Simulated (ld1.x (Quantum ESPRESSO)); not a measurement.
# Pseudopotential generation for nickel: ultrasoft, PBEsol, part 2 of 2

Task: generate the file, and judge it by its errors in other configurations, its logarithmic derivatives, its ghosts and its cutoff.

ld1.x (Quantum ESPRESSO) 7.5; PBEsol, scalar-relativistic. Earlier steps stand in the parts before.

## (3) Transferability test

Input file Ni.test.in:

```
 &input
   title='Ni', zed=28., rel=1, dft='PBESOL', iswitch=2,
   config='[Ar] 3d8 4s1.75 4p0'
 /
 &test
   file_pseudo='Ni.UPF', nconf=8,
   configts(1)='3s2 3p6 3d8 4s1.75 4p0',
   configts(2)='3s2 3p6 3d8 4s2 4p0',
   configts(3)='3s2 3p6 3d8 4s1 4p0',
   configts(4)='3s2 3p6 3d8 4s0 4p0',
   configts(5)='3s2 3p6 3d7 4s0 4p0',
   configts(6)='3s2 3p6 3d7 4s2 4p1',
   configts(7)='3s2 3p6 3d8 4s1.5 4p0',
   configts(8)='3s2 3p6 3d7 4s2 4p0'
 /
```

Run with:

```console
$ ld1.x < Ni.test.in > Ni.test.out
```

Ni.test.out, the pseudopotential blocks:

```text
     ---------------------- Testing the pseudopotential ----------------------

     Ni
     scalar relativistic calculation

     atomic number is 28.00   valence charge is 18.00
     dft =PBESOL   lsd =0 sic =0 latt =0  beta=0.20 tr2=1.0E-14
     mesh =1195 r(mesh) =  98.77016 xmin = -7.00 dx = 0.01250

     n l     nl             e AE (Ry)        e PS (Ry)    De AE-PS (Ry)
     1 0     3S   1( 2.00)       -8.29800       -8.29791       -0.00009
     2 1     3P   1( 6.00)       -5.39338       -5.39330       -0.00008
     3 2     3D   1( 8.00)       -0.80954       -0.80949       -0.00005
     2 0     4S   1( 1.75)       -0.54711       -0.54710       -0.00002
     3 1     4P   1( 0.00)       -0.19409       -0.19412        0.00003

     eps = 5.3E-15  iter = 21

     Etot =   -3038.352965 Ry,   -1519.176483 Ha,  -41338.898043 eV
     Etotps =  -341.075824 Ry,    -170.537912 Ha,   -4640.572997 eV

     Ekin =     106.742939 Ry,      53.371470 Ha,    1452.311672 eV
     Encl =    -783.335169 Ry,    -391.667585 Ha,  -10657.817926 eV
     Ehrt =     294.754784 Ry,     147.377392 Ha,    4010.343132 eV
     Ecxc =     -32.638715 Ry,     -16.319358 Ha,    -444.072344 eV
     (Ecc =      -0.014660 Ry,      -0.007330 Ha,      -0.199454 eV)
     Epseu=      73.400338 Ry,      36.700169 Ha,     998.662468 eV

     ---------------------- End of pseudopotential test ----------------------

     ---------------------- Testing the pseudopotential ----------------------

     Ni
     scalar relativistic calculation

     atomic number is 28.00   valence charge is 18.00
     dft =PBESOL   lsd =0 sic =0 latt =0  beta=0.20 tr2=1.0E-14
     mesh =1195 r(mesh) =  98.77016 xmin = -7.00 dx = 0.01250

     n l     nl             e AE (Ry)        e PS (Ry)    De AE-PS (Ry)
     1 0     3S   1( 2.00)       -8.14198       -8.14250        0.00052
     2 1     3P   1( 6.00)       -5.23711       -5.23761        0.00051
     3 2     3D   1( 8.00)       -0.65417       -0.65442        0.00025
     2 0     4S   1( 2.00)       -0.41616       -0.41610       -0.00005
     3 1     4P   1( 0.00)       -0.08762       -0.08735       -0.00028

     eps = 4.2E-15  iter = 15

     Etot =   -3038.473244 Ry,   -1519.236622 Ha,  -41340.534517 eV
     Etotps =  -341.196106 Ry,    -170.598053 Ha,   -4642.209513 eV
     dEtot_ae =      -0.120279 Ry
     dEtot_ps =      -0.120282 Ry,   Delta E=       0.000003 Ry

     Ekin =     106.765025 Ry,      53.382513 Ha,    1452.612172 eV
     Encl =    -786.080132 Ry,    -393.040066 Ha,  -10695.165051 eV
     Ehrt =     297.515312 Ry,     148.757656 Ha,    4047.902037 eV
     Ecxc =     -32.729606 Ry,     -16.364803 Ha,    -445.308974 eV
     (Ecc =      -0.014660 Ry,      -0.007330 Ha,      -0.199454 eV)
     Epseu=      73.333295 Ry,      36.666647 Ha,     997.750303 eV

     ---------------------- End of pseudopotential test ----------------------

     ---------------------- Testing the pseudopotential ----------------------

     Ni
     scalar relativistic calculation

     atomic number is 28.00   valence charge is 18.00
     dft =PBESOL   lsd =0 sic =0 latt =0  beta=0.20 tr2=1.0E-14
     mesh =1195 r(mesh) =  98.77016 xmin = -7.00 dx = 0.01250

     n l     nl             e AE (Ry)        e PS (Ry)    De AE-PS (Ry)
     1 0     3S   1( 2.00)       -8.81180       -8.80953       -0.00227
     2 1     3P   1( 6.00)       -5.90798       -5.90576       -0.00222
     3 2     3D   1( 8.00)       -1.31961       -1.31846       -0.00116
     2 0     4S   1( 1.00)       -0.96845       -0.96857        0.00013
     3 1     4P   1( 0.00)       -0.55314       -0.55553        0.00239

     eps = 5.3E-15  iter = 46

     Etot =   -3037.787020 Ry,   -1518.893510 Ha,  -41331.197968 eV
     Etotps =  -340.509785 Ry,    -170.254892 Ha,   -4632.871635 eV
     dEtot_ae =       0.565945 Ry
     dEtot_ps =       0.566040 Ry,   Delta E=      -0.000095 Ry

     Ekin =     106.544409 Ry,      53.272205 Ha,    1449.610533 eV
     Encl =    -774.306745 Ry,    -387.153373 Ha,  -10534.979960 eV
     Ehrt =     285.913526 Ry,     142.956763 Ha,    3890.051694 eV
     Ecxc =     -32.352121 Ry,     -16.176060 Ha,    -440.173024 eV
     (Ecc =      -0.014660 Ry,      -0.007330 Ha,      -0.199454 eV)
     Epseu=      73.691146 Ry,      36.845573 Ha,    1002.619122 eV

     ---------------------- End of pseudopotential test ----------------------

     ---------------------- Testing the pseudopotential ----------------------

     Ni
     scalar relativistic calculation

     atomic number is 28.00   valence charge is 18.00
     dft =PBESOL   lsd =0 sic =0 latt =0  beta=0.20 tr2=1.0E-14
     mesh =1195 r(mesh) =  98.77016 xmin = -7.00 dx = 0.01250

     n l     nl             e AE (Ry)        e PS (Ry)    De AE-PS (Ry)
     1 0     3S   1( 2.00)       -9.58546       -9.57959       -0.00587  !
     2 1     3P   1( 6.00)       -6.68239       -6.67659       -0.00579  !
     3 2     3D   1( 8.00)       -2.08291       -2.07983       -0.00308
     2 0     4S   1( 0.00)       -1.57641       -1.57667        0.00026
     3 1     4P   1( 0.00)       -1.08772       -1.09794        0.01021  !

     eps = 8.2E-15  iter = 48

     Etot =   -3036.518386 Ry,   -1518.259193 Ha,  -41313.937317 eV
     Etotps =  -339.240817 Ry,    -169.620408 Ha,   -4615.606450 eV
     dEtot_ae =       1.834579 Ry
     dEtot_ps =       1.835007 Ry,   Delta E=      -0.000428 Ry

     Ekin =     105.896987 Ry,      52.948494 Ha,    1440.801912 eV
     Encl =    -760.719212 Ry,    -380.359606 Ha,  -10350.112147 eV
     Ehrt =     273.233405 Ry,     136.616702 Ha,    3717.529855 eV
     Ecxc =     -31.971605 Ry,     -15.985803 Ha,    -434.995848 eV
     (Ecc =      -0.014660 Ry,      -0.007330 Ha,      -0.199454 eV)
     Epseu=      74.319608 Ry,      37.159804 Ha,    1011.169779 eV

     ---------------------- End of pseudopotential test ----------------------

     ---------------------- Testing the pseudopotential ----------------------

     Ni
     scalar relativistic calculation

     atomic number is 28.00   valence charge is 18.00
     dft =PBESOL   lsd =0 sic =0 latt =0  beta=0.20 tr2=1.0E-14
     mesh =1195 r(mesh) =  98.77016 xmin = -7.00 dx = 0.01250

     n l     nl             e AE (Ry)        e PS (Ry)    De AE-PS (Ry)
     1 0     3S   1( 2.00)      -11.04312      -11.08430        0.04118  !
     2 1     3P   1( 6.00)       -8.12347       -8.16110        0.03763  !
     3 2     3D   1( 7.00)       -3.45662       -3.48801        0.03139  !
     2 0     4S   1( 0.00)       -2.43992       -2.44142        0.00150
     3 1     4P   1( 0.00)       -1.84973       -1.83873       -0.01100  !

     eps = 6.4E-15  iter = 57

     Etot =   -3033.766837 Ry,   -1516.883419 Ha,  -41276.500594 eV
     Etotps =  -336.479531 Ry,    -168.239765 Ha,   -4578.037240 eV
     dEtot_ae =       4.586128 Ry
     dEtot_ps =       4.596293 Ry,   Delta E=      -0.010165 Ry

     Ekin =     100.737683 Ry,      50.368842 Ha,    1370.606007 eV
     Encl =    -731.236089 Ry,    -365.618044 Ha,   -9948.973826 eV
     Ehrt =     250.337868 Ry,     125.168934 Ha,    3406.020208 eV
     Ecxc =     -30.589914 Ry,     -15.294957 Ha,    -416.196987 eV
     (Ecc =      -0.014660 Ry,      -0.007330 Ha,      -0.199454 eV)
     Epseu=      74.270921 Ry,      37.135460 Ha,    1010.507358 eV

     ---------------------- End of pseudopotential test ----------------------

     ---------------------- Testing the pseudopotential ----------------------

     Ni
     scalar relativistic calculation

     atomic number is 28.00   valence charge is 18.00
     dft =PBESOL   lsd =0 sic =0 latt =0  beta=0.20 tr2=1.0E-14
     mesh =1195 r(mesh) =  98.77016 xmin = -7.00 dx = 0.01250

     n l     nl             e AE (Ry)        e PS (Ry)    De AE-PS (Ry)
     1 0     3S   1( 2.00)       -8.75066       -8.82964        0.07898  !
     2 1     3P   1( 6.00)       -5.83227       -5.90513        0.07286  !
     3 2     3D   1( 7.00)       -1.19199       -1.25318        0.06119  !
     2 0     4S   1( 2.00)       -0.59447       -0.60874        0.01427  !
     3 1     4P   1( 1.00)       -0.19200       -0.17538       -0.01662  !

     eps = 7.0E-15  iter =116

     Etot =   -3037.695744 Ry,   -1518.847872 Ha,  -41329.956093 eV
     Etotps =  -340.387225 Ry,    -170.193613 Ha,   -4631.204129 eV
     dEtot_ae =       0.657221 Ry
     dEtot_ps =       0.688599 Ry,   Delta E=      -0.031378 Ry

     Ekin =     105.350507 Ry,      52.675253 Ha,    1433.366666 eV
     Encl =    -770.506239 Ry,    -385.253120 Ha,  -10483.271444 eV
     Ehrt =     286.959422 Ry,     143.479711 Ha,    3904.281839 eV
     Ecxc =     -31.895967 Ry,     -15.947984 Ha,    -433.966741 eV
     (Ecc =      -0.014660 Ry,      -0.007330 Ha,      -0.199454 eV)
     Epseu=      69.705052 Ry,      34.852526 Ha,     948.385551 eV

     ---------------------- End of pseudopotential test ----------------------

     ---------------------- Testing the pseudopotential ----------------------

     Ni
     scalar relativistic calculation

     atomic number is 28.00   valence charge is 18.00
     dft =PBESOL   lsd =0 sic =0 latt =0  beta=0.20 tr2=1.0E-14
     mesh =1195 r(mesh) =  98.77016 xmin = -7.00 dx = 0.01250

     n l     nl             e AE (Ry)        e PS (Ry)    De AE-PS (Ry)
     1 0     3S   1( 2.00)       -8.46208       -8.46133       -0.00076
     2 1     3P   1( 6.00)       -5.55774       -5.55700       -0.00073
     3 2     3D   1( 8.00)       -0.97270       -0.97231       -0.00039
     2 0     4S   1( 1.50)       -0.68330       -0.68332        0.00003
     3 1     4P   1( 0.00)       -0.30815       -0.30871        0.00056

     eps = 7.9E-15  iter = 25

     Etot =   -3038.199279 Ry,   -1519.099640 Ha,  -41336.807037 eV
     Etotps =  -340.922121 Ry,    -170.461060 Ha,   -4638.481756 eV
     dEtot_ae =       0.153686 Ry
     dEtot_ps =       0.153703 Ry,   Delta E=      -0.000017 Ry

     Ekin =     106.700093 Ry,      53.350046 Ha,    1451.728718 eV
     Encl =    -780.450471 Ry,    -390.225235 Ha,  -10618.569601 eV
     Ehrt =     291.891184 Ry,     145.945592 Ha,    3971.381873 eV
     Ecxc =     -32.544835 Ry,     -16.272417 Ha,    -442.795035 eV
     (Ecc =      -0.014660 Ry,      -0.007330 Ha,      -0.199454 eV)
     Epseu=      73.481908 Ry,      36.740954 Ha,     999.772289 eV

     ---------------------- End of pseudopotential test ----------------------

     ---------------------- Testing the pseudopotential ----------------------

     Ni
     scalar relativistic calculation

     atomic number is 28.00   valence charge is 18.00
     dft =PBESOL   lsd =0 sic =0 latt =0  beta=0.20 tr2=1.0E-14
     mesh =1195 r(mesh) =  98.77016 xmin = -7.00 dx = 0.01250

     n l     nl             e AE (Ry)        e PS (Ry)    De AE-PS (Ry)
     1 0     3S   1( 2.00)       -9.32653       -9.36156        0.03503  !
     2 1     3P   1( 6.00)       -6.40837       -6.43991        0.03154  !
     3 2     3D   1( 7.00)       -1.76634       -1.79050        0.02417  !
     2 0     4S   1( 2.00)       -1.10409       -1.10368       -0.00042
     3 1     4P   1( 0.00)       -0.64347       -0.62498       -0.01849  !

     eps = 8.4E-15  iter = 25

     Etot =   -3037.286252 Ry,   -1518.643126 Ha,  -41324.384667 eV
     Etotps =  -339.999876 Ry,    -169.999938 Ha,   -4625.933978 eV
     dEtot_ae =       1.066713 Ry
     dEtot_ps =       1.075948 Ry,   Delta E=      -0.009235 Ry

     Ekin =     103.447640 Ry,      51.723820 Ha,    1407.476848 eV
     Encl =    -762.218711 Ry,    -381.109356 Ha,  -10370.513876 eV
     Ehrt =     277.623942 Ry,     138.811971 Ha,    3777.266161 eV
     Ecxc =     -31.570599 Ry,     -15.785300 Ha,    -429.539883 eV
     (Ecc =      -0.014660 Ry,      -0.007330 Ha,      -0.199454 eV)
     Epseu=      72.717852 Ry,      36.358926 Ha,     989.376772 eV

     ---------------------- End of pseudopotential test ----------------------
```

Energies count from the reference configuration 3s2 3p6 3d8 4s1.75 4p0; the error is all-electron less pseudo.

```tsv
valence configuration	charge	ΔE all-electron (eV)	error AE − PS (meV)
3s2 3p6 3d8 4s2 4p0	0	-1.636	0.0
3s2 3p6 3d8 4s1 4p0	+1	7.700	-1.3
3s2 3p6 3d8 4s0 4p0	+2	24.961	-5.8
3s2 3p6 3d7 4s0 4p0	+3	62.397	-138
3s2 3p6 3d7 4s2 4p1	0	8.942	-427
3s2 3p6 3d8 4s1.5 4p0	+0.5	2.091	-0.2
3s2 3p6 3d7 4s2 4p0	+1	14.513	-126
```

## (4) Logarithmic derivatives

Taken from the files of the generation run. The phase is arctan(r·u′/u) with u = r·R, unwrapped, with energies in Ry. A pole is an energy at which the radial function vanishes at the test radius. The pseudo phase is shifted by a multiple of π to meet the all-electron one at the reference energy. Levels narrower than the energy grid can be missing from the poles. Left out: p, where the overlap operator is not positive , so their phases aren't trusted. The last column is the largest difference on the grid between −1 and +1 Ry.

| channel | radius (bohr) | reference (Ry) | poles AE | poles PS | window around the reference with phases within 0.05 rad (Ry) | largest difference near zero (rad) |
| --- | --- | --- | --- | --- | --- | --- |
| s | 1.75 | -0.55 | -8.18 | -8.18 | the whole range | 0.000 |
| d | 1.75 | -0.81 | -0.26 | -0.26 | the whole range | 0.000 |

Phases (rad) along the scan:

```tsv
E (Ry)	s AE	s PS	d AE	d PS
-10.00	1.349	1.349	1.392	1.392
-9.52	1.331	1.331	1.387	1.387
-9.04	1.292	1.292	1.382	1.382
-8.56	1.066	1.066	1.377	1.377
-8.08	-1.640	-1.640	1.371	1.371
-7.60	-1.736	-1.736	1.365	1.365
-7.12	-1.767	-1.767	1.358	1.358
-6.64	-1.787	-1.787	1.350	1.350
-6.16	-1.804	-1.804	1.342	1.342
-5.68	-1.820	-1.820	1.332	1.332
-5.20	-1.837	-1.837	1.320	1.320
-4.72	-1.856	-1.856	1.306	1.306
-4.24	-1.877	-1.877	1.290	1.290
-3.76	-1.903	-1.903	1.270	1.270
-3.28	-1.933	-1.933	1.243	1.243
-2.80	-1.970	-1.970	1.205	1.205
-2.32	-2.018	-2.018	1.146	1.145
-1.84	-2.081	-2.081	1.030	1.030
-1.36	-2.170	-2.170	0.683	0.682
-0.88	-2.299	-2.299	-0.813	-0.813
-0.40	-2.499	-2.499	-1.501	-1.501
0.08	-2.814	-2.814	-1.679	-1.679
0.56	-3.254	-3.254	-1.772	-1.771
1.04	-3.696	-3.696	-1.842	-1.842
1.52	-4.016	-4.016	-1.911	-1.911
2.00	-4.220	-4.220	-1.989	-1.989
2.48	-4.352	-4.352	-2.091	-2.091
2.96	-4.442	-4.442	-2.237	-2.237
3.44	-4.507	-4.507	-2.469	-2.469
3.92	-4.557	-4.556	-2.846	-2.846
4.40	-4.596	-4.595	-3.358	-3.358
4.88	-4.628	-4.627	-3.813	-3.813
```

## (5) Cutoff and ghost test in a Bessel basis

This step uses the generator's waves and projectors in a separate script. Basis: spherical Bessel functions vanishing at 20 bohr, q² up to the cutoff; potential fixed at the reference.

No cutoffs are read. The overlap operator is not positive in p (lowest eigenvalue -2.576), so the test is not defined there. The ghost test is not conclusive.

## (6) Outcome

This closing draws on all 2 parts.

| quantity | value |
| --- | --- |
| cutoffs | not determined |
| bound ghosts | not determined |
| largest test error (AE − PS) | -427 meV, for 3s2 3p6 3d7 4s2 4p1 |
| largest phase difference near zero energy, channels read | 0.000 rad |
| lowest eigenvalue of the overlap (Bessel basis) | -2.576 (p) |
| density cutoff estimated by the generator | 11243 Ry |

The overlap operator is not positive definite in p, so a plane-wave run would break down once the basis is large enough. By total energies transferability is poor: the largest error is 427 meV on 8.9 eV, for 3s2 3p6 3d7 4s2 4p1. No cutoffs are read. Ghosts could not be judged. Near zero energy the phases of the channels with partial waves that could be evaluated agree within 0.001 rad. All of this concerns the isolated atom, not yet a solid.

The run behind this needed 2 s on one thread of Arm Neoverse V2. The machine was shared with other jobs.
